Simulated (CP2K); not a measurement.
# CH6FPSi (SMILES FC[SiH2]P): AM1

What is the vertical electron affinity of CH6FPSi at AM1? 

The results are computed with CP2K 2026.2.

### 1 Starting point

CH6FPSi: 10 atoms, total charge 0, spin state singlet. SMILES: `FC[SiH2]P`. The coordinates come from a GFN2-xTB relaxation. This is one conformer, not always the lowest.

Bond lengths: F1–C2 1.381 Å, C2–Si3 1.929 Å, Si3–P4 2.239 Å, C2–H5 1.092 Å, C2–H6 1.094 Å, Si3–H7 1.465 Å, Si3–H8 1.463 Å, P4–H9 1.384 Å, P4–H10 1.388 Å. Some angles: F1–C2–Si3 109.9°, C2–Si3–P4 112.0°, F1–C2–H5 106.3°, F1–C2–H6 106.2°, Si3–C2–H5 112.8°, Si3–C2–H6 112.7°, C2–Si3–H7 106.0°, C2–Si3–H8 107.9°, P4–Si3–H7 110.5°, P4–Si3–H8 108.6°.

### 2 Energy and forces at AM1

Contents of job.py:

```python
import numpy as np
from ase import Atoms
from ase.calculators.cp2k import CP2K

atoms = Atoms(['F', 'C', 'Si', 'P', 'H', 'H', 'H', 'H', 'H', 'H'],
              positions=[(-1.901770, 0.324470, -0.356060),
                         (-0.720590, 1.033370, -0.449960),
                         (0.772950, -0.186460, -0.511090),
                         (0.715930, -1.666540, 1.168300),
                         (-0.802050, 1.648310, -1.349080),
                         (-0.690930, 1.695070, 0.420900),
                         (1.976820, 0.643610, -0.423330),
                         (0.707180, -0.914910, -1.778690),
                         (-0.653270, -1.861240, 1.107410),
                         (0.595720, -0.715670, 2.171610)])
atoms.set_cell([13.9, 13.6, 14.0])
atoms.center()
cp2k_input = """
&FORCE_EVAL
  METHOD QS
  &DFT
    CHARGE 0
    MULTIPLICITY 1
    &QS
      METHOD AM1
      EPS_DEFAULT 1.0E-10
      &SE
        &COULOMB
          CUTOFF [angstrom] 50
          RC_RANGE [angstrom] 0
        &END COULOMB
        &EXCHANGE
          CUTOFF [angstrom] 50
          RC_RANGE [angstrom] 0
        &END EXCHANGE
      &END SE
    &END QS
    ! isolated system
    &POISSON
      PERIODIC NONE
      POISSON_SOLVER ANALYTIC
    &END POISSON
    ! SCF settings
    &SCF
      SCF_GUESS ATOMIC
      EPS_SCF 1.0E-06
      MAX_SCF 150
      ADDED_MOS 2
      &DIAGONALIZATION
        ALGORITHM STANDARD
      &END DIAGONALIZATION
      &MIXING
        METHOD DIRECT_P_MIXING
        ALPHA 0.4
      &END MIXING
    &END SCF
    ! extra output
    &PRINT
      &MOMENTS
        PERIODIC F
        REFERENCE COM
        MAX_MOMENT 1
      &END MOMENTS
      &MO ON
        ENERGIES T
        OCCUPATION_NUMBERS T
        NDIGITS 6
        &EACH
          QS_SCF 0
        &END EACH
        ADD_LAST NUMERIC
      &END MO
      &HIRSHFELD OFF
      &END HIRSHFELD
    &END PRINT
  &END DFT
  &SUBSYS
  &END SUBSYS
&END FORCE_EVAL
"""
calculator = CP2K(command="cp2k.psmp -s", label="run", inp=cp2k_input, basis_set=None, basis_set_file=None, potential_file=None, pseudo_potential=None, xc=None, cutoff=None, max_scf=None, charge=None, uks=False,
            force_eval_method=None, print_level="LOW", poisson_solver=None, stress_tensor=False)
atoms.calc = calculator
print("E / eV:", round(atoms.get_potential_energy(), 6))
forces = atoms.get_forces()
print(np.array2string(forces, precision=5, suppress_small=True))
print("largest force / (eV/A): %.4f" % np.linalg.norm(forces, axis=1).max())
```

Command:

```bash
OMP_NUM_THREADS=1 python job.py
```

Log:

```text
E / eV: -906.69748
[[-0.43025 -0.246   -0.01629]
 [-0.05189 -1.33993  0.08349]
 [-0.26136  0.69769 -0.33613]
 [-0.4805   0.26011  0.5647 ]
 [ 0.29497  0.61238 -0.86998]
 [ 0.34622  0.66104  0.72509]
 [-0.01243 -0.10679 -0.00969]
 [ 0.0501   0.01307  0.06197]
 [ 0.31481 -0.19552 -0.03667]
 [ 0.23034 -0.35605 -0.16649]]
largest force / (eV/A): 1.3435
```

run.out (excerpt; [...] marks lines left out):

```text
CP2K| version string:                                       CP2K version 2026.2
[...]
 GLOBAL| Method name                                                        CP2K
[...]
 GLOBAL| Run type                                                   ENERGY_FORCE
[...]
 *** WARNING in qs_kind_types.F:2264 :: Information provided in the input ***
 *** file regarding BASIS for KIND <F> will be ignored!                   ***
 *** WARNING in qs_kind_types.F:2264 :: Information provided in the input ***
 *** file regarding BASIS for KIND <C> will be ignored!                   ***
 *** WARNING in qs_kind_types.F:2264 :: Information provided in the input ***
 *** file regarding BASIS for KIND <Si> will be ignored!                  ***
 *** WARNING in qs_kind_types.F:2264 :: Information provided in the input ***
 *** file regarding BASIS for KIND <P> will be ignored!                   ***
 *** WARNING in qs_kind_types.F:2264 :: Information provided in the input ***
[... 55 lines left out ...]
  Step     Update method      Time    Convergence         Total energy    Change
[...]
  *** SCF run converged in    18 steps ***
[...]
 SE_DIPOLE| Moment [Debye]          0.48551175      -2.86045785       0.36203965
 SE_DIPOLE| Derivative [a.u.]       0.00000000       0.00000000       0.00000000
 ENERGY| Total FORCE_EVAL ( QS ) energy [hartree]            -33.320520749804146
[...]
```

Run time: 1.4 s. Hardware: 1 thread of Intel Xeon 6975P-C (Granite Rapids), shared host; peak memory 0.18 GiB.

### 3 The doublet anion

Contents of job.py:

```python
import numpy as np
from ase import Atoms
from ase.calculators.cp2k import CP2K

atoms = Atoms(['F', 'C', 'Si', 'P', 'H', 'H', 'H', 'H', 'H', 'H'],
              positions=[(-1.901770, 0.324470, -0.356060),
                         (-0.720590, 1.033370, -0.449960),
                         (0.772950, -0.186460, -0.511090),
                         (0.715930, -1.666540, 1.168300),
                         (-0.802050, 1.648310, -1.349080),
                         (-0.690930, 1.695070, 0.420900),
                         (1.976820, 0.643610, -0.423330),
                         (0.707180, -0.914910, -1.778690),
                         (-0.653270, -1.861240, 1.107410),
                         (0.595720, -0.715670, 2.171610)])
atoms.set_cell([13.9, 13.6, 14.0])
atoms.center()
inp = """
&FORCE_EVAL
    METHOD Quickstep
    &DFT
        CHARGE -1
        MULTIPLICITY 2
        UKS T
        &QS
            METHOD AM1
            EPS_DEFAULT 1.0E-10
            &SE
                &COULOMB
                    CUTOFF [angstrom] 50
                    RC_RANGE [angstrom] 0
                &END COULOMB
                &EXCHANGE
                    CUTOFF [angstrom] 50
                    RC_RANGE [angstrom] 0
                &END EXCHANGE
            &END SE
        &END QS
        &POISSON
            PERIODIC NONE
            POISSON_SOLVER ANALYTIC
        &END POISSON
        &SCF
            SCF_GUESS ATOMIC
            EPS_SCF 1.0E-06
            MAX_SCF 50
            &OT
                MINIMIZER DIIS
                PRECONDITIONER FULL_ALL
            &END OT
            &OUTER_SCF
                EPS_SCF 1.0E-06
                MAX_SCF 5
            &END OUTER_SCF
        &END SCF
        &PRINT
            &MOMENTS
                PERIODIC F
                REFERENCE COM
                MAX_MOMENT 1
            &END MOMENTS
            &MO_CUBES
                NLUMO 3
                NHOMO -1
                WRITE_CUBE F
            &END MO_CUBES
            &HIRSHFELD OFF
            &END HIRSHFELD
        &END PRINT
    &END DFT
    &SUBSYS
    &END SUBSYS
&END FORCE_EVAL
"""
calc = CP2K(command="cp2k.psmp -s", label="mol", inp=inp, basis_set=None, basis_set_file=None, potential_file=None, pseudo_potential=None, xc=None, cutoff=None, max_scf=None, charge=None, uks=False,
            force_eval_method=None, print_level="LOW", poisson_solver=None, stress_tensor=False)
atoms.calc = calc
print("E / eV:", round(atoms.get_potential_energy(), 6))
forces = atoms.get_forces()
print(np.array2string(forces, precision=5, suppress_small=True))
print("largest force / (eV/A): %.4f" % np.linalg.norm(forces, axis=1).max())
```

Command:

```bash
OMP_NUM_THREADS=1 python job.py
```

Log:

```text
E / eV: -907.82748
[[-0.61497 -0.16926 -0.07009]
 [ 0.07253 -1.16983 -0.10075]
 [-0.22574  0.98025 -0.60015]
 [-0.45443 -0.63595  1.50547]
 [ 0.16277  0.65971 -0.84744]
 [ 0.333    0.63039  0.72178]
 [ 0.0479   0.07538 -0.13771]
 [ 0.03667  0.07858 -0.09426]
 [ 0.42721 -0.09307 -0.08692]
 [ 0.21506 -0.35621 -0.28993]]
largest force / (eV/A): 1.6963
```

mol.out (excerpt; [...] marks lines left out):

```text
CP2K| version string:                                       CP2K version 2026.2
[...]
 GLOBAL| Method name                                                        CP2K
[...]
 GLOBAL| Run type                                                   ENERGY_FORCE
[...]
 *** WARNING in qs_kind_types.F:2264 :: Information provided in the input ***
 *** file regarding BASIS for KIND <F> will be ignored!                   ***
 *** WARNING in qs_kind_types.F:2264 :: Information provided in the input ***
 *** file regarding BASIS for KIND <C> will be ignored!                   ***
 *** WARNING in qs_kind_types.F:2264 :: Information provided in the input ***
 *** file regarding BASIS for KIND <Si> will be ignored!                  ***
 *** WARNING in qs_kind_types.F:2264 :: Information provided in the input ***
 *** file regarding BASIS for KIND <P> will be ignored!                   ***
 *** WARNING in qs_kind_types.F:2264 :: Information provided in the input ***
[... 76 lines left out ...]
  Step     Update method      Time    Convergence         Total energy    Change
[...]
  *** SCF run converged in    17 steps ***
[...]
 SE_DIPOLE| Moment [Debye]          3.34416048      -4.84344354       1.59181558
 SE_DIPOLE| Derivative [a.u.]       0.00000000       0.00000000       0.00000000
 *** WARNING in qs_scf_post_se.F:140 :: Printing of MO cube files not ***
 *** implemented for Semi-Empirical method.                           ***
 ENERGY| Total FORCE_EVAL ( QS ) energy [hartree]            -33.362047468737082
[...]
```

Run time: 2 s. Hardware: 1 thread of Intel Xeon 6975P-C (Granite Rapids), shared host; peak memory 0.18 GiB.

### 4 Results

At AM1:

| quantity | value |
| --- | --- |
| singlet CH6FPSi: total energy | -33.32052 Eh |
| singlet CH6FPSi: dipole moment | 2.92 D |
| singlet CH6FPSi: HOMO energy | -10.41 eV |
| singlet CH6FPSi: LUMO energy | -0.91 eV |
| singlet CH6FPSi: HOMO–LUMO gap | 9.50 eV |
| singlet CH6FPSi: heat of formation | -46.4 kcal/mol |
| doublet anion: total energy | -33.36205 Eh |
| doublet anion: heat of formation | -72.4 kcal/mol |
| vertical electron affinity (to the doublet anion) | 1.130 eV |

**Reading.** At fixed nuclei the extra electron is bound by 1.13 eV (26 kcal/mol). A minimal valence basis can't be trusted even for the sign of an electron affinity.
